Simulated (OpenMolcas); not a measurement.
**Ho²⁺ among point charges: CASSCF levels and susceptibility**

How does a field of 8 point charges split the states of Ho²⁺, and what χT follows?

The numbers are computed with OpenMolcas 26.06 (state-averaged CASSCF, spin-orbit coupling by RASSI with atomic mean-field integrals), except any that are marked as measured or tabulated.

## (1) The atom as given

* Species: Ho²⁺ (holmium, Z = 67, 65 electrons)
* Basis: ANO-RCC-VDZP [7s6p4d2f1g], 68 functions
* Scalar Hamiltonian: DKH2, point nucleus
* Inactive shells: 1s 2s 2p 3s 3p 3d 4s 4p 4d 5s 5p
* Active space: 11 electrons in 7 orbitals (4f)
* Some configurations of this space: 4f¹¹
* Orbitals: optimised for the highest spin of each parity, averaged over all roots

The outer shells:

4f11
```
4f [↑↓][↑↓][↑↓][↑↓][↑ ][↑ ][↑ ]
```

The ion sits among 8 point charges of -0.5 e arranged as a hexagonal bipyramid (D6h), 2.32 Å from the ion, with the axial distance 2.250 Å.

Each step is its own input file, run in one work folder so that later steps find the files of earlier ones. Labels, J, g values, rates, χT and fits are worked out afterwards by a script from the matrices that RASSI stores. The input lists half of the charges; inversion (Group=XYZ) makes the rest.

## (2) Basis and integrals

a.inp

```
&GATEWAY
Coord
1

Ho 0.0 0.0 0.0
Basis=ANO-RCC-VDZP
Group=XYZ
NoMove
AngMom=0.0 0.0 0.0
AMFI
XField
4 Angstrom 0
2.320000 0.000000 0.000000 -0.500000
1.160000 2.009179 0.000000 -0.500000
1.160000 -2.009179 0.000000 -0.500000
0.000000 0.000000 2.250400 -0.500000
&SEWARD
```

The run is started by

```console
OMP_NUM_THREADS=1 MOLCAS_MEM=2252 MOLCAS_PROJECT=a pymolcas a.inp > a.log
```

Log:

```text
Basis set label: HO.ANO-RCC...7S6P4D2F1G.

      Electronic valence basis set:
      ------------------
      Associated Effective Charge  67.000000 au
      Associated Actual Charge     67.000000 au
      Nuclear Model: Point charge

      Shell  nPrim  nBasis  Cartesian Spherical Contaminant
         s      25       7        X
         p      22       6        X
         d      15       4                 X
         f      11       2                 X
         g       4       1                 X
                  Relativistic Douglas-Kroll-Hess integrals:
                    - DKH order of Hamiltonian: 2
                    - DKH order of Properties : 0
                  Atomic mean-field integrals
```

## (3) Reference wave functions, quartets of odd parity, 35 roots

a.inp

```
&RASSCF
FileOrb=start.orb
Symmetry=2
Spin=4
nActEl=11 0 0
Inactive=15 12
Ras2=0 7
CIRoot=35 35 1
SDav=35
CIMx=300
Iter=120 100
PrWF=0.3
OrbListing=Nothing
MaxOrb=0
>>> COPY $Project.JobIph JOB001
```

start.orb holds the contracted functions of the basis, ordered by shell, or the orbitals of the step before.

Log, shortened:

```text
[...]
      Number of active orbitals                  7
[...]
      Spin quantum number                      1.5
[...]
      Active orbitals                            0   7
[...]
      Number of CSFs                            35
      Number of root(s) required                35
[...]
      Convergence after 10 iterations
[...]
      Natural orbitals and occupation numbers for root  1
      sym 2:   1.575306   1.573388   1.994660   1.005340   1.999994   1.424700   1.426613
      Natural orbitals and occupation numbers for root  2
      sym 2:   1.575290   1.424711   1.999995   1.005337   1.994663   1.573380   1.426624
      Natural orbitals and occupation numbers for root  3
      sym 2:   1.699269   1.801782   1.430534   1.483301   1.569147   1.714917   1.301051
::    RASSCF root number  1 Total energy: -12606.09393029
::    RASSCF root number  2 Total energy: -12606.09393029
::    RASSCF root number  3 Total energy: -12606.09380538
[...]
::    RASSCF root number 27 Total energy: -12605.97258789
::    RASSCF root number 28 Total energy: -12605.97258789
::    RASSCF root number 29 Total energy: -12605.97245966
::    RASSCF root number 30 Total energy: -12605.97226385
```

## (4) CASSCF: doublets of odd parity, 112 roots

a.inp

```
&RASSCF
FileOrb=start.orb
Symmetry=2
Spin=2
nActEl=11 0 0
Inactive=15 12
Ras2=0 7
CIRoot=112 112 1
SDav=112
CIMx=300
Iter=120 100
PrWF=0.3
OrbListing=Nothing
MaxOrb=0
CIOnly
>>> COPY $Project.JobIph JOB002
```

The run is started by

```console
OMP_NUM_THREADS=1 MOLCAS_MEM=2252 MOLCAS_PROJECT=a pymolcas a.inp > a.log
```

Log, shortened:

```text
[...]
      Number of active orbitals                  7
[...]
      Spin quantum number                      0.5
[...]
      Active orbitals                            0   7
[...]
      Number of CSFs                           112
      Number of root(s) required               112
[...]
      Natural orbitals and occupation numbers for root  1
      sym 2:   1.556011   1.552542   1.616686   1.560198   1.616686   1.552542   1.545336
      Natural orbitals and occupation numbers for root  2
      sym 2:   1.554636   1.539116   1.588026   1.614673   1.593014   1.567199   1.543334
      Natural orbitals and occupation numbers for root  3
      sym 2:   1.554750   1.565996   1.593222   1.615106   1.587765   1.539887   1.543274
::    RASSCF root number  1 Total energy: -12606.01857601
::    RASSCF root number  2 Total energy: -12606.01853771
::    RASSCF root number  3 Total energy: -12606.01853771
[...]
::    RASSCF root number 27 Total energy: -12605.98015028
::    RASSCF root number 28 Total energy: -12605.98015028
::    RASSCF root number 29 Total energy: -12605.97964462
::    RASSCF root number 30 Total energy: -12605.97963691
```

CIOnly: the orbitals of an earlier block are kept, and only the CI is solved.

## (5) RASSI: spin-orbit coupling between the states

a.inp

```
&RASSI
NrOfJobIphs=2 35 73
1 2 3 4 5 6 7 8 9 10 11 12 13 14 15 16 17 18 19 20 21 22 23 24 25 26 27
28 29 30 31 32 33 34 35
1 2 3 4 5 6 7 8 9 10 11 12 13 14 15 16 17 18 19 20 21 22 23 24 25 26 27
28 29 30 31 32 33 34 35 36 37 38 39 40 41 42 43 44 45 46 47 48 49 50 51
52 53 54 55 56 57 58 59 60 61 62 63 64 65 66 67 68 69 70 71 72 73
IphNames
JOB001
JOB002
EJob
SpinOrbit
DIPRint=1.0
SOCoupling=1000.0
Subsets=2
Property=9
'ANGMOM' 1 'ANGMOM' 2 'ANGMOM' 3 'MLTPL  1' 1 'MLTPL  1' 2 'MLTPL  1' 3
'AMFI' 1 'AMFI' 2 'AMFI' 3
SOProperty=3
'ANGMOM' 1 'ANGMOM' 2 'ANGMOM' 3
```

Log:

```text
SPIN-FREE ENERGIES:
  (Shifted by EMIN (a.u.) =     -12606.0939302920)

 SF State       Relative EMIN(au)   Rel lowest level(eV)    D:o, cm**(-1)      L_eff

     1             0.0000000000        0.0000000000              0.0000         6.0
     2             0.0000000000        0.0000000000              0.0000         6.0
     3             0.0001249167        0.0033991563             27.4160         6.0
     4             0.0001249167        0.0033991563             27.4160         6.0
     5             0.0002993448        0.0081455867             65.6986         6.0
     6             0.0003172424        0.0086326060             69.6267         6.0
     7             0.0003275359        0.0089127060             71.8858         6.0
     8             0.0006328402        0.0172204597            138.8924         6.0
     9             0.0007931014        0.0215813891            174.0656         6.0
    10             0.0007931014        0.0215813891            174.0656         6.0
    11             0.0009652244        0.0262650935            211.8423         6.0
    12             0.0009652244        0.0262650935            211.8423         6.0
    13             0.0010300281        0.0280284926            226.0650         6.0
    36             0.0753542823        2.0504944807          16538.3533         5.0
    37             0.0753925859        2.0515367756          16546.7600         5.0
    38             0.0753925859        2.0515367756          16546.7600         5.0
    39             0.0754907552        2.0542080967          16568.3057         5.0
    40             0.0754907552        2.0542080967          16568.3057         5.0
    41             0.0755896487        2.0568991278          16590.0103         5.0
    42             0.0756273432        2.0579248460          16598.2833         5.0
    43             0.0756341610        2.0581103684          16599.7796         5.0
    44             0.0756341610        2.0581103684          16599.7796         5.0
    45             0.0756811931        2.0593901777          16610.1020         5.0
    46             0.0756811931        2.0593901777          16610.1020         5.0
    14             0.0767555001        2.0886235605          16845.8851         3.0
    15             0.0767555001        2.0886235605          16845.8851         3.0
    16             0.0768716079        2.0917830139          16871.3678         3.0
    17             0.0768716079        2.0917830139          16871.3678         3.0
    18             0.0770897069        2.0977177896          16919.2350         3.0
    19             0.0771513033        2.0993939137          16932.7539         0.0
    20             0.0777534626        2.1157795025          17064.9125         3.0
    21             0.0779413946        2.1208933943          17106.1589         3.0
    47             0.1000133601        2.7215021714          21950.3953         4.0
    48             0.1001422482        2.7250093946          21978.6830         4.0
    49             0.1001422482        2.7250093946          21978.6830         4.0
    50             0.1004563253        2.7335558685          22047.6150         4.0
    51             0.1004563253        2.7335558685          22047.6150         4.0
    52             0.1008164286        2.7433547786          22126.6485         4.0
    53             0.1008178188        2.7433926066          22126.9536         4.0
    54             0.1009627979        2.7473376903          22158.7729         4.0
Eigenvalues of complex Hamiltonian:
   -----------------------------------
  (Shifted by EMIN (a.u.) =     -12606.0939302920)

 SO State       Relative EMIN(au)   Rel lowest level(eV)    D:o, cm**(-1)     J-value

     1            -0.0306350579        0.0000000000              0.0000         4.2
     2            -0.0306350579        0.0000000000              0.0000         4.2
     3            -0.0305914932        0.0011854579              9.5614         5.3
     4            -0.0305914932        0.0011854579              9.5614         5.3
     5            -0.0304114465        0.0060847776             49.0770         6.1
     6            -0.0304114465        0.0060847776             49.0770         6.1
     7            -0.0303841670        0.0068270892             55.0642         2.4
     8            -0.0303841670        0.0068270892             55.0642         2.4
     9            -0.0302077196        0.0116284676             93.7899         6.8
    10            -0.0302077196        0.0116284676             93.7899         6.8
    11            -0.0298912704        0.0202394895            163.2425         7.0
    12            -0.0298912704        0.0202394895            163.2425         7.0
    13            -0.0297601776        0.0238067078            192.0140         7.3
    14            -0.0297601776        0.0238067078            192.0140         7.3
    15            -0.0296817319        0.0259413233            209.2309         7.5
    16            -0.0296817319        0.0259413233            209.2309         7.5
    17            -0.0054286785        0.6859005269           5532.1608         3.8
    18            -0.0054286785        0.6859005269           5532.1608         3.8
    19            -0.0053258055        0.6886998446           5554.7389         4.9
    20            -0.0053258055        0.6886998446           5554.7389         4.9
    21            -0.0053023009        0.6893394372           5559.8975         2.1
    22            -0.0053023009        0.6893394372           5559.8975         2.1
    23            -0.0051309859        0.6940011554           5597.4968         5.6
    24            -0.0051309859        0.6940011554           5597.4968         5.6
    25            -0.0048944505        0.7004376119           5649.4103         6.0
    26            -0.0048944505        0.7004376119           5649.4103         6.0
    27            -0.0047273601        0.7049843727           5686.0824         6.3
    28            -0.0047273601        0.7049843727           5686.0824         6.3
    29            -0.0046330030        0.7075519586           5706.7914         6.5
    30            -0.0046330030        0.7075519586           5706.7914         6.5
    31             0.0108538964        1.1289719619           9105.7730         3.5
    32             0.0108538964        1.1289719619           9105.7730         3.5
    33             0.0108948252        1.1300856904           9114.7558         1.9
    34             0.0108948252        1.1300856904           9114.7558         1.9
    35             0.0109942243        1.1327904772           9136.5714         4.4
    36             0.0109942243        1.1327904772           9136.5714         4.4
    37             0.0111952936        1.1382618512           9180.7010         4.9
    38             0.0111952936        1.1382618512           9180.7010         4.9
    39             0.0113602400        1.1427502716           9216.9025         5.3
    40             0.0113602400        1.1427502716           9216.9025         5.3
    41             0.0114540199        1.1453021523           9237.4848         5.5
Weights of the five most important spin-orbit-free states for each spin-orbit state.

 SO State  Total energy (au)           Spin-free states, spin, and weights
 -------------------------------------------------------------------------------------------------------
    1        -0.030635       1 1.5  0.3876    2 1.5  0.3876    6 1.5  0.1036    7 1.5  0.0877   57 0.5  0.0098
    2        -0.030635       1 1.5  0.3876    2 1.5  0.3876    6 1.5  0.1036    7 1.5  0.0877   57 0.5  0.0098
    3        -0.030591       3 1.5  0.2898    4 1.5  0.2898    1 1.5  0.1710    2 1.5  0.1710    7 1.5  0.0221
    4        -0.030591       3 1.5  0.2898    4 1.5  0.2898    1 1.5  0.1710    2 1.5  0.1710    7 1.5  0.0221
    5        -0.030411       5 1.5  0.2481    3 1.5  0.2072    4 1.5  0.2072    8 1.5  0.1987    2 1.5  0.0409
    6        -0.030411       5 1.5  0.2481    3 1.5  0.2072    4 1.5  0.2072    8 1.5  0.1987    2 1.5  0.0409
    7        -0.030384       7 1.5  0.4857    6 1.5  0.4665   59 0.5  0.0097   58 0.5  0.0097    8 1.5  0.0056
    8        -0.030384       7 1.5  0.4857    6 1.5  0.4665   59 0.5  0.0097   58 0.5  0.0097    8 1.5  0.0056
    9        -0.030208       5 1.5  0.3373   10 1.5  0.1483    9 1.5  0.1483    8 1.5  0.1002    4 1.5  0.1000
   10        -0.030208       5 1.5  0.3373   10 1.5  0.1483    9 1.5  0.1483    8 1.5  0.1002    4 1.5  0.1000
   11        -0.029891       9 1.5  0.2497   10 1.5  0.2497    8 1.5  0.2460   11 1.5  0.1080   12 1.5  0.1080
   12        -0.029891       9 1.5  0.2497   10 1.5  0.2497    8 1.5  0.2460   11 1.5  0.1080   12 1.5  0.1080
```

These steps took 25 s in all on 1 thread of Arm Neoverse V2, shared host.

States without spin-orbit coupling:

```csv
state,degeneracy,E (cm-1),free-ion L (%)
quartet,2,0,I (100)
quartet,2,27,I (100)
quartet,1,66,I (100)
quartet,1,70,I (100)
quartet,1,72,I (100)
quartet,1,139,I (100)
quartet,2,174,I (100)
quartet,2,212,I (100)
quartet,1,226,I (100)
doublet,1,16538,H (100)
doublet,2,16547,H (100)
doublet,2,16568,H (100)
doublet,1,16590,H (100)
doublet,1,16598,H (100)
doublet,2,16600,H (100)
doublet,2,16610,H (100)
quartet,2,16846,F (100)
quartet,2,16871,F (100)
quartet,1,16919,F (100)
quartet,1,16933,S (100)
quartet,1,17065,F (100)
quartet,1,17106,F (100)
doublet,1,21950,G (100)
doublet,2,21979,G (100)
```

With spin-orbit coupling:

```csv
E (cm-1),Degeneracy,2S+1,J,abs mJ (%),g
0.0,2,4,7.50,13/2 (99),1.27 1.27 15.25
9.6,2,4,7.50,11/2 (98),1.23 1.23 12.77
49.1,2,4,7.50,9/2 (95),0.00 0.00 9.77
55.1,2,4,7.50,15/2 (98),0.00 0.00 17.31
93.8,2,4,7.50,7/2 (84),6.14 6.44 6.44
163.2,2,4,7.50,5/2 (84),3.75 6.44 6.44
192.0,2,4,7.50,3/2 (97),0.00 0.00 3.24
209.2,2,4,7.50,1/2 (99),1.12 9.54 9.54
5532,2,4,6.50,11/2 (100),0.03 0.03 12.18
5555,2,4,6.50,9/2 (100),0.00 0.00 9.91
5560,2,4,6.50,13/2 (100),0.03 0.03 14.38
5597,2,4,6.50,7/2 (96),2.81 2.81 7.18
5649,2,4,6.50,5/2 (96),2.80 2.80 4.95
5686,2,4,6.50,3/2 (100),0.00 0.00 3.24
5707,2,4,6.50,1/2 (100),1.09 7.73 7.73
9106,2,4,5.50,9/2 (100),0.00 0.00 8.81
9115,2,4,5.50,11/2 (100),0.00 0.00 10.72
9137,2,4,5.50,7/2 (98),1.38 1.38 6.64
9181,2,4,5.50,5/2 (98),1.35 1.35 4.67
9217,2,4,5.50,3/2 (100),0.00 0.00 2.91
9237,2,4,5.50,1/2 (100),0.97 5.84 5.84
11592,2,4,4.50,7/2 (88),2.01 2.01 4.28
11626,2,4,4.50,9/2 (97),0.00 0.00 6.62
11656,2,4,4.50,5/2 (88),1.99 1.99 2.77
```

The table of states holds 24 of 69 computed; the rest, higher up, is left out. Principal g values are given for doublets only; a zero marks a field direction without first-order Zeeman splitting.

Powder χT (cm³ K/mol): 8.22 at 2 K, 9.16 at 5 K, 9.78 at 10 K, 10.36 at 20 K, 11.02 at 50 K, 11.28 at 100 K, 11.36 at 150 K, 11.40 at 200 K, 11.41 at 250 K, 11.43 at 300 K.

Stevens parameters of the J = 15/2 multiplet, 209 cm⁻¹ wide (cm⁻¹): B20 = -1.069e+00, B40 = 4.131e-03, B60 = 3.560e-06, B66 = 2.234e-04.

## (6) Outcome

| quantity | value |
| --- | --- |
| method | CASSCF |
| spin-free ground state | quartet, 2-fold in its orbital part |
| first state of the same spin within the active space | quartet at 27.4 cm⁻¹ |
| lowest level | 2-fold, g = 1.27, 1.27, 15.25 |
| next level | 9.6 cm⁻¹ |
| χT at 300 K | 11.43 cm³ K/mol |
| effective moment at 300 K | 9.56 μB |

In words: The spin-free ground state (quartet) comes to 100 % from free-ion I terms and keeps the highest spin of the shell. The doublets rest on orbitals optimised for another spin in at least one step, which raises them against the optimised states. Not all states of the active space went into the spin-orbit step. High states of lower spin are left out of the spin-orbit mixing, and CASSCF puts spin-flip levels too high. This is an electrostatic model: the charges have no orbitals.
